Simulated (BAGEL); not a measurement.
# Be2H2Cl2O2 ((ClBe-mu-OH)2) at B3LYP/6-31G(d) (density fitting with qzvpp-jkfit, spherical functions)

What is the energy change on altering one bond length of Be2H2Cl2O2 ((ClBe-mu-OH)2) at B3LYP/6-31G* (density fitting with qzvpp-jkfit, spherical functions)? 

The results are computed with BAGEL 1.2.2.

5 further runs of the same task are left out: 1 that didn't finish, 4 set aside as unsound or not needed. Runs told in other sessions of the task aren't counted.

## (1) Starting point

The species is Be2H2Cl2O2 (8 atoms), meant as a singlet with charge 0. Geometry: a GFN2-xTB relaxation, a rough one for these elements and not checked as a minimum.

Bond lengths: Be1–Cl2 1.801 Å, Be1–O3 1.581 Å, O3–Be4 1.582 Å, Be4–Cl5 1.802 Å, Be1–O6 1.582 Å, Be4–O6 1.580 Å, O3–H7 0.954 Å, O6–H8 0.954 Å. Some angles: Cl2–Be1–O3 134.5°, Cl2–Be1–O6 134.5°, O3–Be1–O6 91.1°, Be1–O3–Be4 88.9°, O3–Be4–Cl5 134.4°, O3–Be4–O6 91.1°, Cl5–Be4–O6 134.5°, Be1–O6–Be4 88.9°, Be1–O3–H7 135.6°, Be4–O3–H7 135.5°.

## (2) The energy at B3LYP/6-31G(d) (density fitting with qzvpp-jkfit, spherical functions)

The input, input.json:

```json
{ "bagel": [

{
  "title": "molecule",
  "basis": "6-31gs.json",
  "df_basis": "qzvpp-jkfit",
  "angstrom": true,
  "geometry": [
    { "atom": "Be", "xyz": [      -0.372180,       0.943860,       0.445310 ] },
    { "atom": "Cl", "xyz": [      -0.968950,       2.479180,       1.173830 ] },
    { "atom": "O", "xyz": [       0.386630,       0.573560,      -0.891630 ] },
    { "atom": "Be", "xyz": [       0.371700,      -0.943440,      -0.444440 ] },
    { "atom": "Cl", "xyz": [       0.986270,      -2.476350,      -1.165430 ] },
    { "atom": "O", "xyz": [      -0.392110,      -0.574190,       0.889000 ] },
    { "atom": "H", "xyz": [       0.714540,       1.057170,      -1.645840 ] },
    { "atom": "H", "xyz": [      -0.725890,      -1.059800,       1.639210 ] }
  ]
},

{
  "title": "ks",
  "xc_func": "b3lyp"
},

{
  "title": "print",
  "file": "orbitals.molden",
  "orbitals": true
}

]}
```

The basis set 6-31G* is read from a file made from the Basis Set Exchange's data (not shown).

Run with:

```bash
$ BAGEL_NUM_THREADS=1 BAGEL input.json > input.out
```

Standard output:

```text
* using 1 threads per process

  ===============================================================
  ===============================================================

  *** Geometry ***

  { "atom" : "Be", "xyz" : [     -0.703318,      1.783637,      0.841514 ] },
  { "atom" : "Cl", "xyz" : [     -1.831050,      4.684971,      2.218217 ] },
  { "atom" : "O", "xyz" : [      0.730625,      1.083871,     -1.684937 ] },
  { "atom" : "Be", "xyz" : [      0.702411,     -1.782843,     -0.839870 ] },
  { "atom" : "Cl", "xyz" : [      1.863780,     -4.679623,     -2.202344 ] },
  { "atom" : "O", "xyz" : [     -0.740981,     -1.085062,      1.679967 ] },
  { "atom" : "H", "xyz" : [      1.350285,      1.997762,     -3.110187 ] },
  { "atom" : "H", "xyz" : [     -1.371733,     -2.002732,      3.097658 ] },

  Number of auxiliary basis functions:      548

  Since a DF basis is specified, we compute 2- and 3-index integrals:
    o Being stored without compression. Storage requirement is 0.040 GB

  Number of basis functions:       96
  Number of electrons      :       60

    * METHOD: MOLECULE                             0.35

  *** Kohn-Sham DFT ***

    * Removing 16783 points whose weight is below 1.00e-10
    * Grid points: 102465

  === Nuclear Repulsion ===
   263.3537052310

       - DIIS with orbital gradients will be used.

  === KS iteration (b3lyp / 6-31gs.json) ===
      0      -1080.09630316          0.10951061           0.49
      1      -1080.10353365          0.13636244           0.46
      2      -1059.84003750          0.16455307           0.46
      3      -1099.33704729          0.04124045           0.46
      4      -1101.65504223          0.01507704           0.46
      5      -1101.87660977          0.00456993           0.47
      6      -1101.89043509          0.00138661           0.46
      7      -1101.89113477          0.00100674           0.46
      8      -1101.89153549          0.00041866           0.46
      9      -1101.89161871          0.00003964           0.46
     10      -1101.89161959          0.00001805           0.46
     11      -1101.89162005          0.00000123           0.46
     12      -1101.89162005          0.00000083           0.46
     13      -1101.89162005          0.00000034           0.46
     14      -1101.89162005          0.00000007           0.46
     15      -1101.89162005          0.00000001           0.46
     16      -1101.89162005          0.00000000           0.46
    * SCF iteration converged.

    * Permanent dipole moment:
           (    0.015952,     0.001253,     0.005803) a.u.

    * METHOD: KS                                   8.52

    * METHOD: PRINT                                0.02

  ===============================================================
```

Run time: 9.3 s. Hardware: 1 thread of Arm Neoverse V1, shared host; peak memory 0.5 GiB.

## (3) The distorted shape, same level

The input, job.json:

```json
{ "bagel" : [

{
  "title" : "molecule",
  "basis" : "6-31gs.json",
  "df_basis" : "qzvpp-jkfit",
  "angstrom" : true,
  "geometry" : [
    { "atom" : "Be", "xyz" : [      -0.282666,       0.713565,       0.336034 ] },
    { "atom" : "Cl", "xyz" : [      -0.968950,       2.479180,       1.173830 ] },
    { "atom" : "O", "xyz" : [       0.476144,       0.343265,      -1.000906 ] },
    { "atom" : "Be", "xyz" : [       0.461214,      -1.173735,      -0.553716 ] },
    { "atom" : "Cl", "xyz" : [       1.075784,      -2.706645,      -1.274706 ] },
    { "atom" : "O", "xyz" : [      -0.302596,      -0.804485,       0.779724 ] },
    { "atom" : "H", "xyz" : [       0.804054,       0.826875,      -1.755116 ] },
    { "atom" : "H", "xyz" : [      -0.636376,      -1.290095,       1.529934 ] }
  ]
},

{ "title" : "ks", "xc_func" : "b3lyp" },

{ "title" : "print", "file" : "orbitals.molden", "orbitals" : true }

]}
```

The basis set 6-31G* is read from a file made from the Basis Set Exchange's data (not shown).

Run with:

```bash
$ BAGEL_NUM_THREADS=1 BAGEL job.json > job.out
```

Standard output:

```text
* using 1 threads per process

  ===============================================================
  ===============================================================

  *** Geometry ***

  { "atom" : "Be", "xyz" : [     -0.534161,      1.348442,      0.635012 ] },
  { "atom" : "Cl", "xyz" : [     -1.831050,      4.684971,      2.218217 ] },
  { "atom" : "O", "xyz" : [      0.899782,      0.648677,     -1.891438 ] },
  { "atom" : "Be", "xyz" : [      0.871568,     -2.218038,     -1.046372 ] },
  { "atom" : "Cl", "xyz" : [      2.032937,     -5.114818,     -2.408845 ] },
  { "atom" : "O", "xyz" : [     -0.571824,     -1.520256,      1.473465 ] },
  { "atom" : "H", "xyz" : [      1.519442,      1.562567,     -3.316689 ] },
  { "atom" : "H", "xyz" : [     -1.202576,     -2.437926,      2.891156 ] },

  Number of auxiliary basis functions:      548

  Since a DF basis is specified, we compute 2- and 3-index integrals:
    o Being stored without compression. Storage requirement is 0.040 GB

  Number of basis functions:       96
  Number of electrons      :       60

    * METHOD: MOLECULE                             0.35

  *** Kohn-Sham DFT ***

    * Removing 16495 points whose weight is below 1.00e-10
    * Grid points: 102753

  === Nuclear Repulsion ===
   255.2583969744

       - DIIS with orbital gradients will be used.

  === KS iteration (b3lyp / 6-31gs.json) ===
      0      -1080.62509464          0.10733933           0.49
      1      -1080.77373765          0.13659790           0.46
      2      -1060.55249525          0.15270397           0.46
      3      -1040.63442469          0.17385786           0.46
      4      -1100.63203098          0.03391147           0.46
      5      -1101.66037088          0.01487300           0.46
      6      -1101.86565858          0.00398242           0.46
      7      -1101.88136667          0.00103064           0.45
      8      -1101.88206438          0.00042267           0.45
      9      -1101.88221801          0.00005266           0.45
     10      -1101.88222254          0.00001248           0.45
     11      -1101.88222268          0.00000325           0.45
     12      -1101.88222268          0.00000167           0.45
     13      -1101.88222268          0.00000053           0.45
     14      -1101.88222268          0.00000012           0.45
     15      -1101.88222268          0.00000003           0.45
     16      -1101.88222268          0.00000001           0.45
     17      -1101.88222268          0.00000000           0.46
    * SCF iteration converged.

    * Permanent dipole moment:
           (   -0.156696,     0.444554,     0.215996) a.u.

    * METHOD: KS                                   8.83

    * METHOD: PRINT                                0.02

  ===============================================================
```

Wall time 9.6 s (1 thread of Arm Neoverse V1, shared host); peak memory 0.5 GiB.

## (4) Summary of results

At B3LYP/6-31G* (density fitting with qzvpp-jkfit, spherical functions):

| quantity | value |
| --- | --- |
| first shape: total energy | -1101.89162 Eh |
| first shape: dipole moment | 0.04 D |
| first shape: HOMO energy | -8.24 eV |
| first shape: LUMO energy | 0.35 eV |
| first shape: HOMO–LUMO gap | 8.59 eV |
| distorted shape: total energy | -1101.88222 Eh |
| distorted shape: dipole moment | 1.32 D |
| distorted shape: HOMO energy | -7.82 eV |
| distorted shape: LUMO energy | 0.01 eV |
| distorted shape: HOMO–LUMO gap | 7.83 eV |
| energy change with the Be1–Cl2 bond stretched from 1.801 to 2.071 Å | 0.256 eV |

What this shows: With the Be1–Cl2 bond stretched from 1.801 to 2.071 Å the energy rises by 0.26 eV (24.7 kJ/mol). The first shape isn't relaxed at this level, so the change isn't measured from a minimum.
